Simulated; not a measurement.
# ZrTiO4: a trial structure relaxed, part 2 of 3

Aim: relax a trial structure of ZrTiO4 and see where it ends.

DFT PBE, scalar-relativistic, plane waves, PAW.

**4. Relaxation on the finer mesh**

The end of the coarse run is made exact in the group found at a tolerance of 0.06 Å and reduced to its primitive cell. The moments had died out, so spin is switched off.

input.yaml

```yaml
crystal:
  lattice:
    - [3.5150655819, 0.0, 0.0]
    - [0.0, 3.5150655819, 0.0]
    - [0.0, 0.0, 5.2783693492]
  atoms:
    - { symbol: Zr, position: [0.0, 0.0, 0.0] }
    - { symbol: Ti, position: [0.5, 0.5, 0.5] }
    - { symbol: O, position: [0.0, 0.5, 0.1877575576] }
    - { symbol: O, position: [0.0, 0.5, 0.6643786748] }
    - { symbol: O, position: [0.5, 0.0, 0.3356213252] }
    - { symbol: O, position: [0.5, 0.0, 0.8122424424] }
basis:
  ecutwfc: 420
kpoints:
  mp_grid: { grid: [8, 8, 6] }
hamiltonian:
  xc: pbe
scf:
  occupations: { method: gaussian, width: 0.02 }
output:
  forces: true
  stress: true
  eigenvalues: true
  write_density: true
  write_potential: true
  elf: true
  volumetric_format: npy
relax:
  adjacent_minimum: "off"
  f_tol: 0.01
  max_steps: 80
  cell: { stress_tol: 0.05 }
```

Launch:

```
$ dft run input.yaml --threads 1 --pin off --max-ram 2560MiB --backend cpu --events-out ev --progress --plain --runs-dir out
```

Log:

```text
Warning: RAYON_NUM_THREADS=1 ignored (pool sized by the plan → 1); use --threads N
Engine: dft, x86_64-unknown-linux-gnu
Pseudopotentials: kind: paw
Pseudopotential: Zr, paw, valence charge 12, recommended cutoff 420 eV (normal), Zr.paw
Pseudopotential: Ti, paw, valence charge 12, recommended cutoff 420 eV (normal), Ti.paw
Pseudopotential: O, paw, valence charge 6, recommended cutoff 420 eV (normal), O.paw
Functional definition: PBE
  parameter kappa = 0.804
  parameter beta = 0.06672455060314922
  exchange = pbe_x(kappa = kappa, mu = beta*pi^2/3)
  correlation = pbe_c(beta = beta)
Crystal: 6 atoms, lattice volume = 65.218 Å³
Basis set: ecut = 420 eV, 1277 PW (Γ), exchange–correlation on 48×48×72 points (8 copies of the dense FFT grid, shifted against one another)
Bands: 30, of which v1, the nominal top of the filled ones, is band 24 counted from 1 (23 counted from 0)
Symmetry: 8 space group operations
Space group: P-4m2 (ITA 115), of the structure as read, at distance tolerance 4.0e-5 Å
k-points: 60 of 384 (time reversal used)
Non-local potential: Zr, projectors of the file, l = 0: 3, l = 1: 2, l = 2: 2, l = 3: 2
Non-local potential: Ti, projectors of the file, l = 0: 3, l = 1: 2, l = 2: 3, l = 3: 1
Non-local potential: O, projectors of the file, l = 0: 2, l = 1: 2, l = 2: 1
PAW form: soft (Blöchl's): semilocal exchange-correlation on the pseudo side does not see the compensation charge
PAW one-centre angular grid: Zr, 590 points (default); XC on 64 Gauss nodes
PAW one-centre angular grid: Ti, 590 points (default); XC on 64 Gauss nodes
PAW one-centre angular grid: O, 110 points (default); XC on 64 Gauss nodes
Initial density: superposition of atomic densities (neutral atoms: chi_scale 0, normalization atom), corrected by the library's trained network
Initial wavefunctions: pseudopotential atomic-orbital guess
Functional: x = pbe(κ = 0.804, μ = 0.2195149727645171), c = pbe(β = 0.06672455060314922)
SCF iter   1: F=—  HF=-8961.930512 eV  |F-HF|=—  |Δ(HF+E_count)|=         —  Δρ=4.40e-3  dr2=6.30e-3  ethr=1.77e-3  ⟨swp⟩=5.8  Hψ=7380  notcnv=0
preconditioner: auto → Resta (q_TF=auto, 2.592 Å⁻¹)  ε∞=5.7  [insulator: Δε(μ)=2.352 eV  Ē_g=13.020 eV  σ=0.020 eV  W_gap=1.00  n_scr=20 (ndim 8)  ℏωp=28.3 eV  f_vac=0.015  D(μ)=0.00/eV (n_scr^D=0)  ε∞_Penn≈5.7]
SCF iter   2: F=—  HF=-8961.931101 eV  |F-HF|=—  |Δ(HF+E_count)|=   5.89e-4  Δρ=2.56e-3  dr2=2.21e-3  ethr=1.31e-5  ⟨swp⟩=2.1  Hψ=3789  notcnv=0  defer=111
SCF iter   3: F=—  HF=-8961.931390 eV  |F-HF|=—  |Δ(HF+E_count)|=   2.89e-4  Δρ=1.47e-3  dr2=9.90e-4  ethr=4.60e-6  ⟨swp⟩=2.0  Hψ=2648  notcnv=0  defer=111
SCF iter   4: F=—  HF=-8961.931485 eV  |F-HF|=—  |Δ(HF+E_count)|=   9.44e-5  Δρ=2.45e-4  dr2=4.21e-5  ethr=2.06e-6  ⟨swp⟩=2.2  Hψ=2432  notcnv=0  defer=111
SCF iter   5: F=—  HF=-8961.931382 eV  |F-HF|=—  |Δ(HF+E_count)|=   1.02e-4  Δρ=1.17e-4  dr2=9.48e-6  ethr=8.78e-8  ⟨swp⟩=2.1  Hψ=2506  notcnv=0  defer=111
SCF iter   6: F=—  HF=-8961.931383 eV  |F-HF|=—  |Δ(HF+E_count)|=   1.11e-6  Δρ=6.43e-5  dr2=2.74e-6  ethr=1.98e-8  ⟨swp⟩=2.0  Hψ=2531  notcnv=0  defer=111
SCF iter   7: F=—  HF=-8961.931383 eV  |F-HF|=—  |Δ(HF+E_count)|=   7.76e-8  Δρ=2.11e-5  dr2=2.87e-7  ethr=5.70e-9  ⟨swp⟩=2.0  Hψ=2504  notcnv=0  defer=111
SCF iter   8: F=-8961.931384 eV  HF=-8961.931384 eV  |F-HF|=1.41e-8  |Δ(HF+E_count)|=   2.35e-7  Δρ=3.63e-6  dr2=8.24e-9  ethr=2.08e-10  ⟨swp⟩=11.5  Hψ=11543  notcnv=0
SCF 1 converged in 8 iterations: F = -8961.931384 eV  dr2 = 8.24e-9
relax step   1: F+E_penalty+E_count = -8961.93138362 eV  Δ(F+E_penalty+E_count) = +0.000e0 eV  max|allowed force component| = 4.289e-3 eV/Å  Δτ_max = 0.0000 Å  P = -0.179 GPa  Ω = 65.218 Å³  (8 SCF iters, dr2 threshold 1.00e-7 eV, accepted)
Crystal: 6 atoms, lattice volume = 65.182 Å³
Basis set: ecut = 420 eV, 1261 PW (Γ), exchange–correlation on 48×48×72 points (8 copies of the dense FFT grid, shifted against one another)
Initial density: handed on by an earlier stage of this run
Initial wavefunctions: those handed on with the density
iter 1 solved again at ethr=4.34e-8 eV; its pass at ethr=3.10e-3 eV (dr2=2.08e-5 eV) is discarded
SCF iter   1: F=—  HF=-8961.931720 eV  |F-HF|=—  |Δ(HF+E_count)|=         —  Δρ=2.34e-4  dr2=2.13e-5  ethr=4.34e-8  ⟨swp⟩=2.8  Hψ=9408  notcnv=0
preconditioner: auto → Resta (q_TF=auto, 2.593 Å⁻¹)  ε∞=5.7  [insulator: Δε(μ)=2.405 eV  Ē_g=13.054 eV  σ=0.020 eV  W_gap=1.00  n_scr=20 (ndim 8)  ℏωp=28.4 eV  f_vac=0.016  D(μ)=0.00/eV (n_scr^D=0)  ε∞_Penn≈5.7]
SCF iter   2: F=—  HF=-8961.931605 eV  |F-HF|=—  |Δ(HF+E_count)|=   1.15e-4  Δρ=1.31e-4  dr2=7.70e-6  ethr=4.34e-8  ⟨swp⟩=2.0  Hψ=2701  notcnv=0
SCF iter   3: F=—  HF=-8961.931605 eV  |F-HF|=—  |Δ(HF+E_count)|=   4.51e-7  Δρ=7.21e-5  dr2=1.88e-6  ethr=1.60e-8  ⟨swp⟩=2.6  Hψ=2835  notcnv=0
SCF iter   4: F=—  HF=-8961.931605 eV  |F-HF|=—  |Δ(HF+E_count)|=   2.22e-7  Δρ=3.71e-5  dr2=5.63e-7  ethr=3.91e-9  ⟨swp⟩=2.6  Hψ=2702  notcnv=0
SCF iter   5: F=-8961.931605 eV  HF=-8961.931605 eV  |F-HF|=1.21e-8  |Δ(HF+E_count)|=   2.12e-8  Δρ=9.54e-6  dr2=4.79e-8  ethr=4.92e-10  ⟨swp⟩=8.0  Hψ=10671  notcnv=0
SCF 2 converged in 5 iterations: F = -8961.931605 eV  dr2 = 4.79e-8
relax step   2: F+E_penalty+E_count = -8961.93160504 eV  Δ(F+E_penalty+E_count) = -2.214e-4 eV  max|allowed force component| = 1.451e-2 eV/Å  Δτ_max = 0.0008 Å  P = -0.021 GPa  Ω = 65.182 Å³  energy of the carried Pulay correction = +1.717e-4 eV  (5 SCF iters, dr2 threshold 2.36e-7 eV, accepted)
Crystal: 6 atoms, lattice volume = 65.181 Å³
iter 1 solved again at ethr=2.36e-9 eV; its pass at ethr=3.10e-3 eV (dr2=1.13e-6 eV) is discarded
SCF iter   1: F=—  HF=-8961.931765 eV  |F-HF|=—  |Δ(HF+E_count)|=         —  Δρ=7.33e-5  dr2=1.25e-6  ethr=2.36e-9  ⟨swp⟩=3.0  Hψ=9685  notcnv=0
preconditioner: auto → Resta (q_TF=auto, 2.593 Å⁻¹)  ε∞=5.7  [insulator: Δε(μ)=2.402 eV  Ē_g=13.052 eV  σ=0.020 eV  W_gap=1.00  n_scr=20 (ndim 8)  ℏωp=28.4 eV  f_vac=0.016  D(μ)=0.00/eV (n_scr^D=0)  ε∞_Penn≈5.7]
SCF iter   2: F=—  HF=-8961.931652 eV  |F-HF|=—  |Δ(HF+E_count)|=   1.13e-4  Δρ=4.00e-5  dr2=3.85e-7  ethr=2.36e-9  ⟨swp⟩=2.0  Hψ=2739  notcnv=0
SCF iter   3: F=—  HF=-8961.931652 eV  |F-HF|=—  |Δ(HF+E_count)|=   7.55e-8  Δρ=2.18e-5  dr2=2.08e-7  ethr=8.02e-10  ⟨swp⟩=2.1  Hψ=2589  notcnv=0
SCF iter   4: F=-8961.931652 eV  HF=-8961.931652 eV  |F-HF|=1.44e-9  |Δ(HF+E_count)|=   1.10e-8  Δρ=3.83e-6  dr2=7.72e-9  ethr=1.90e-10  ⟨swp⟩=5.3  Hψ=10701  notcnv=0
SCF 3 converged in 4 iterations: F = -8961.931652 eV  dr2 = 7.72e-9
relax step   3: F+E_penalty+E_count = -8961.93165235 eV  Δ(F+E_penalty+E_count) = -4.731e-5 eV  max|allowed force component| = 5.311e-3 eV/Å  Δτ_max = 0.0005 Å  P = -0.022 GPa  Ω = 65.181 Å³  energy of the carried Pulay correction = +1.780e-4 eV  (4 SCF iters, dr2 threshold 9.10e-8 eV, accepted)
Initial wavefunctions: pseudopotential atomic-orbital guess (no wavefunctions were taken with the density)
iter 1 solved again at ethr=2.59e-8 eV; its pass at ethr=3.10e-3 eV (dr2=1.24e-5 eV) is discarded
SCF iter   1: F=—  HF=-8961.931617 eV  |F-HF|=—  |Δ(HF+E_count)|=         —  Δρ=1.07e-5  dr2=1.98e-8  ethr=2.59e-8  ⟨swp⟩=3.1  Hψ=12756  notcnv=0
SCF iter   2: F=—  HF=-8961.931501 eV  |F-HF|=—  |Δ(HF+E_count)|=   1.16e-4  Δρ=4.63e-6  dr2=5.18e-9  ethr=4.12e-11  ⟨swp⟩=2.7  Hψ=3356  notcnv=0
SCF iter   3: F=—  HF=-8961.931501 eV  |F-HF|=—  |Δ(HF+E_count)|=   4.61e-9  Δρ=2.37e-6  dr2=1.98e-9  ethr=1.08e-11  ⟨swp⟩=2.0  Hψ=2609  notcnv=0
SCF iter   4: F=—  HF=-8961.931501 eV  |F-HF|=—  |Δ(HF+E_count)|=   1.59e-9  Δρ=9.24e-7  dr2=4.66e-10  ethr=4.12e-12  ⟨swp⟩=2.0  Hψ=2409  notcnv=0
SCF iter   5: F=—  HF=-8961.931501 eV  |F-HF|=—  |Δ(HF+E_count)|=  2.64e-10  Δρ=6.45e-7  dr2=2.71e-10  ethr=1.00e-12  ⟨swp⟩=2.0  Hψ=2673  notcnv=0
SCF iter   6: F=-8961.931501 eV  HF=-8961.931501 eV  |F-HF|=3.64e-11  |Δ(HF+E_count)|=  2.73e-11  Δρ=2.74e-7  dr2=2.25e-11  ethr=1.00e-12  ⟨swp⟩=4.1  Hψ=8122  notcnv=0
SCF 4 converged in 6 iterations: F = -8961.931501 eV  dr2 = 2.25e-11
relax step   4: F+E_penalty+E_count = -8961.93150112 eV  Δ(F+E_penalty+E_count) = +1.512e-4 eV  max|allowed force component| = 5.314e-3 eV/Å  Δτ_max = 0.0000 Å  P = -0.026 GPa  Ω = 65.181 Å³  stress off target by 3.22e-2 GPa  SCF on the basis re-selected at this cell (its energy is not comparable with the rows above)  (6 SCF iters)
basis re-selected at this cell: Δ(F+E_penalty+E_count) = +1.512e-4 eV, ΔP = -0.005 GPa vs the last step (what re-selecting the basis moved, of the pressure what is left beyond the Pulay correction that the steps carried, after the strain that the cell walked since its last selection, with what the two solves' SCF thresholds leave and, on support functions, any second-order correction that the steps lacked; it is no measure of the basis error at this ecutwfc). This SCF's stress stands 3.22e-2 GPa from its target on what of the cell is left free (relax.cell.stress_tol is 5.00e-2 GPa) and its largest allowed force component is 5.31e-3 eV/Å (relax.f_tol is 1.00e-2 eV/Å): within both
SCF converged after 6 iterations
Free energy (F): -8961.931501 eV
Harris-Foulkes:  -8961.931501 eV  (|F-HF|=3.64e-11)
Internal energy: -8961.931501 eV  (E = F + TS)
E sigma→0 (E₀):  -8961.931501 eV
Fermi energy:    11.298646 eV
--- Per-component energies (eV) ---
  E_band       = -260.047836
  E_kinetic    = 1308.833820
  E_local      = -2640.637906  (includes V_loc(G=0)·N_el)
  E_nonlocal   = 270.723308
  E_hartree    = 941.274075
  E_xc         = -557.656257
  E_vxc        = -693.920594  (∫ρ·V_xc dr)
  E_paw        = -4629.634700  (= ΣΔE_a)
  E_vpaw       = -387.604579  (= ΣTr[D̂ρ^β])
  E_aug_tail   = 0.010065  (compensation charges beyond the density's cutoff)
  E_ewald      = -3654.843906
  E_smearing   = -0.000000  (= −TS)
  E_closure    = -0.000000  (closes the sum)
  Σ components = -8961.931501   (vs F -8961.931501, Δ=0.00e0)
--- Forces (eV/Å), atoms counted from 1 ---
  atom   1  Zr    -0.00000000     0.00000000     0.00000000
  atom   2  Ti    -0.00000000     0.00000000    -0.00000000
  atom   3  O      0.00000000    -0.00000000    -0.00195720
  atom   4  O     -0.00000000     0.00000000    -0.00531369
  atom   5  O     -0.00000000     0.00000000     0.00531369
  atom   6  O      0.00000000    -0.00000000     0.00195720
  max |Σ_I F_I| component: 2.72e-16 eV/Å
--- Stress (GPa, compression-positive) ---
       -0.032167       0.000000       0.000000
        0.000000      -0.032167       0.000000
        0.000000       0.000000      -0.014361
  P = ⅓ Tr σ = -0.0262 GPa (-0.262 kbar)
--- Band table (eV; the first three rows and the last of 60) ---
  k-point 0: bands = ["-46.6292", "-37.1279", "-22.9103", "-22.7547", "-22.7547", "-15.4601", "-15.1500", "-15.1500", "-7.6180", "-6.2137", "-6.0135", "-5.5082", "5.4861", "5.5913", "5.8586", "5.8586", "7.5087", "7.5087", "8.4368", "8.4368", "8.6499", "9.8112", "10.0487", "10.0487", "12.4996", "13.4397", "14.9903", "15.0156", "15.2895", "15.2895"]
  k-point 1: bands = ["-46.6292", "-37.1279", "-22.9101", "-22.7547", "-22.7547", "-15.4643", "-15.1500", "-15.1500", "-7.5255", "-6.2279", "-6.0862", "-5.5421", "5.6085", "5.8766", "5.9035", "5.9035", "7.2890", "7.2890", "8.3694", "8.6371", "8.6371", "9.4505", "10.0607", "10.0607", "12.5073", "13.4530", "14.9754", "15.1127", "15.2729", "15.2729"]
  k-point 2: bands = ["-46.6292", "-37.1280", "-22.9096", "-22.7547", "-22.7547", "-15.4727", "-15.1501", "-15.1501", "-7.2675", "-6.5053", "-6.0141", "-5.6507", "6.0222", "6.0222", "6.0664", "6.5556", "6.9363", "6.9363", "7.6780", "8.5804", "8.9229", "8.9229", "10.0838", "10.0838", "12.5230", "13.4900", "14.9454", "15.2394", "15.2394", "15.2983"]
  k-point 59: bands = ["-46.6188", "-37.0805", "-22.8775", "-22.8663", "-22.8663", "-15.7135", "-15.7135", "-15.2132", "-6.2048", "-6.2048", "-5.4930", "-5.4930", "5.3797", "5.9124", "5.9339", "6.5327", "7.7752", "7.7752", "7.9125", "8.4544", "8.6893", "8.6893", "9.6713", "9.9938", "12.9404", "13.5476", "13.5476", "14.1341", "15.1660", "15.5149"]
--- Relaxed structure (3 steps of the walk, 3 accepted, 1 SCFs on fresh bases) ---
  F+E_penalty+E_count = -8961.93150112 eV   max|allowed force component| = 5.314e-3 eV/Å   (the final SCF, on the basis selected at the relaxed cell)
  cell:  # Å, volume = 65.1808 Å³
    - [3.512924341300213, -1.2088235028796688e-34, -2.4167276949875363e-19]
    - [-7.883631540519579e-35, 3.512924341300213, 2.943222441793976e-34]
    - [-3.6290592859123197e-19, 4.419665796461623e-34, 5.281798284179282]
  atoms:
    - { symbol: Zr, position: [-8.561050904997437e-37, 2.3970942533992996e-35, -1.1402254518476037e-35] }
    - { symbol: Ti, position: [0.49999999999999994, 0.49999999999999994, 0.5] }
    - { symbol: O, position: [-3.6761144233006945e-21, 0.49999999999999994, 0.1878457583825295] }
    - { symbol: O, position: [4.150387734562192e-22, 0.49999999999999994, 0.6643687168007695] }
    - { symbol: O, position: [0.49999999999999994, -9.2459349773973e-35, 0.33563128319923063] }
    - { symbol: O, position: [0.49999999999999994, 1.712210180999499e-35, 0.8121542416174706] }
```

Run time: 58 s. Hardware: 1 thread of Intel Xeon Platinum 8259CL at 2.50GHz (Skylake/Cascade Lake), shared host; peak memory 0.45 GiB.

Relaxation path:

```
step  energy from step 1 (eV/cell)  largest force component (eV/Å)  pressure (GPa)  volume (Å³)
   1                        0.0000                          0.0043           -0.18        65.22
   2                       -0.0002                          0.0145           -0.02        65.18
   3                       -0.0003                          0.0053           -0.02        65.18
   4                       -0.0001                          0.0053           -0.03        65.18
```

Step 1 is the start. Step 4 repeats the geometry before it on a plane-wave basis chosen anew for that cell, so its energy need not be comparable with the rows above.

|  | before | after | change |
| --- | --- | --- | --- |
| a (Å) | 3.515 | 3.513 | -0.1 % |
| b (Å) | 3.515 | 3.513 | -0.1 % |
| c (Å) | 5.278 | 5.282 | +0.1 % |
| volume (Å³/atom) | 10.87 | 10.86 | -0.1 % |
| shortest distance (Å) | 1.960 | 1.959 | 0.0 % |
| space group (0.01 Å) | P-4m2 | P-4m2 | same |

The run keeps the 8 symmetry operations of the start, so it could not have lowered the symmetry.

Density in a lattice plane of the grid's cell (edges 3.51 and 5.28 Å, at 0.000 of the third edge), which holds Zr and O.

Values in e/Å³, 12 rows by 8 columns:
```
3.91 2.76 0.94 1.43 2.58 1.43 0.94 2.76
1.02 0.65 0.77 3.81 7.25 3.81 0.77 0.65
0.11 0.14 0.47 2.52 5.37 2.52 0.47 0.14
0.04 0.06 0.16 0.49 0.84 0.49 0.16 0.06
0.03 0.04 0.07 0.15 0.20 0.15 0.07 0.04
0.02 0.04 0.13 0.38 0.61 0.38 0.13 0.04
0.03 0.07 0.35 1.88 4.09 1.88 0.35 0.07
0.04 0.10 0.57 3.97 7.67 3.97 0.57 0.10
0.11 0.13 0.39 1.79 3.82 1.79 0.39 0.13
1.02 0.63 0.28 0.39 0.56 0.39 0.28 0.63
3.91 2.97 0.67 0.17 0.16 0.17 0.67 2.97
2.63 3.92 1.14 0.34 0.37 0.34 1.14 3.92
```
Columns run along the first of these edges and rows up along the second, over one cell in 8 and 12 even steps from the bottom left corner. Atoms in the plane (fractional): Zr at (1.00, 1.00), O at (0.50, 0.34), O at (0.50, 0.81).

ELF in the same plane.

Ten even steps from '0' (0.00) to '9' (0.84):
```
4687436898634786
9985369989963589
8742589747985247
2212699636996212
0002699878996200
0002579999975200
0000245777542000
0000011111110000
0000011111110000
0001245666542100
0003689999986300
0014799878997410
0015899636998510
0014899757998410
0002699999996200
2211258999852112
8863114565411368
9998311111113899
4699511111115996
0289522555225982
```
Columns run along the first of these edges and rows up along the second, over one cell in 16 and 20 even steps from the bottom left corner. Atoms in the plane (fractional): Zr at (1.00, 1.00), O at (0.50, 0.34), O at (0.50, 0.81).

Both are smooth fields of the valence electrons: close to the nuclei they are not physical.

The highest ELF values outside the cores: 0.84 in the shell around O, 0.6 Å from O.

(Part 2 of 3 ends here.)
